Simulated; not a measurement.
**Sn3GeTe4: what a guessed cell relaxes into**

Where does this trial cell of Sn3GeTe4 go when cell and atoms are let free?

Computed with an electronic-structure code (DFT PBE, scalar-relativistic, plane waves, PAW, unless a step's input says otherwise).

### 1 The system as given

Symmetry: Pm-3m, No. 221, cubic system. The conventional cell has a = 6.230 Å, b = 6.230 Å, c = 6.230 Å, α = 90.00°, β = 90.00°, γ = 90.00°. Sn (site symmetry 4/mmm) is surrounded by 6 Te at 3.11 Å. Ge (site symmetry m-3m) has 6 Te at 3.11 Å in its first shell of neighbours. Around Te (site symmetry m-3m) lie 6 Sn at 3.11 Å. Te (site symmetry 4/mmm) is surrounded by 4 Sn at 3.11 Å and 2 Ge at 3.11 Å.

As a file:

```
Sn Ge Te
1.0
     6.22969    0.00000    0.00000
     0.00000    6.22969    0.00000
     0.00000    0.00000    6.22969
Sn Ge Te
3 1 4
Direct
  0.50000 0.00000 0.50000
  0.00000 0.50000 0.50000
  0.50000 0.50000 0.00000
  0.00000 0.00000 0.00000
  0.50000 0.50000 0.50000
  0.00000 0.50000 0.00000
  0.50000 0.00000 0.00000
  0.00000 0.00000 0.50000
```

The start is an ordering of an alloy on its end members' structure types: elements ordered on the sites of the GeTe type, Ge/Sn on Ge (Pm-3m, No. 221).

### 2 A first look at the guess

Contents of input.yaml:

```yaml
crystal:
  lattice:
    - [6.2296855, 0.0, 0.0]
    - [0.0, 6.2296855, 0.0]
    - [0.0, 0.0, 6.2296855]
  atoms:
    - { symbol: Sn, position: [0.5, 0.0, 0.5] }
    - { symbol: Sn, position: [0.0, 0.5, 0.5] }
    - { symbol: Sn, position: [0.5, 0.5, 0.0] }
    - { symbol: Ge, position: [0.0, 0.0, 0.0] }
    - { symbol: Te, position: [0.5, 0.5, 0.5] }
    - { symbol: Te, position: [0.0, 0.5, 0.0] }
    - { symbol: Te, position: [0.5, 0.0, 0.0] }
    - { symbol: Te, position: [0.0, 0.0, 0.5] }
basis:
  ecutwfc: 420
kpoints:
  mp_grid: { grid: [4, 4, 4] }
hamiltonian:
  xc: pbe
scf:
  occupations: { method: gaussian, width: 0.1 }
  lower_state_search: "off"
output:
  forces: true
  stress: true
  eigenvalues: true
```

Started as:

```sh
$ dft run input.yaml --threads 1 --pin off --max-ram 2560MiB --backend cpu --events-out ev --progress --plain --runs-dir out
```

The log of the run, cut to the lines that bear on the results:

```text
Warning: RAYON_NUM_THREADS=1 ignored (pool sized by the plan → 1); use --threads N
[...]
Pseudopotentials: kind: paw
Pseudopotential: Sn, paw, valence charge 14, recommended cutoff 420 eV (normal), Sn.paw
Pseudopotential: Ge, paw, valence charge 14, recommended cutoff 420 eV (normal), Ge.paw
Pseudopotential: Te, paw, valence charge 16, recommended cutoff 420 eV (normal), Te.paw
Functional definition: PBE
[...]
Crystal: 8 atoms, lattice volume = 241.768 Å³
Basis set: ecut = 420 eV, 4729 PW (Γ), exchange–correlation on 90×90×90 points (8 copies of the dense FFT grid, shifted against one another)
Bands: 72, of which v1, the nominal top of the filled ones, is band 60 counted from 1 (59 counted from 0)
[...]
Entropy (-TS):   -0.002030 eV (-0.254 meV/atom)
Fermi energy:    9.696864 eV
[...]
--- Forces (eV/Å), atoms counted from 1 ---
  atom   1  Sn    -0.00000000    -0.00000000     0.00000000
  atom   2  Sn     0.00000000    -0.00000000    -0.00000000
  atom   3  Sn    -0.00000000     0.00000000    -0.00000000
  atom   4  Ge     0.00000000     0.00000000     0.00000000
  atom   5  Te     0.00000000    -0.00000000    -0.00000000
  atom   6  Te     0.00000000     0.00000000     0.00000000
  atom   7  Te    -0.00000000    -0.00000000     0.00000000
  atom   8  Te     0.00000000     0.00000000     0.00000000
[...]
--- Stress (GPa, compression-positive) ---
        1.795112       0.000000      -0.000000
       -0.000000       1.795112       0.000000
        0.000000       0.000000       1.795112
  P = ⅓ Tr σ = 1.7951 GPa (17.951 kbar)
--- Band table (eV; the first three rows and the last of 10) ---
[...]
```

Wall time 22 s (1 thread of Intel Xeon at 2.50GHz (Skylake/Cascade Lake), shared host); peak memory 0.58 GiB.

From the probe: pressure 1.8 GPa, largest force 0.00 eV/Å, gap on this mesh 0.13 eV. The coarse relaxation is skipped.

(Part 1 of 3 ends here.)
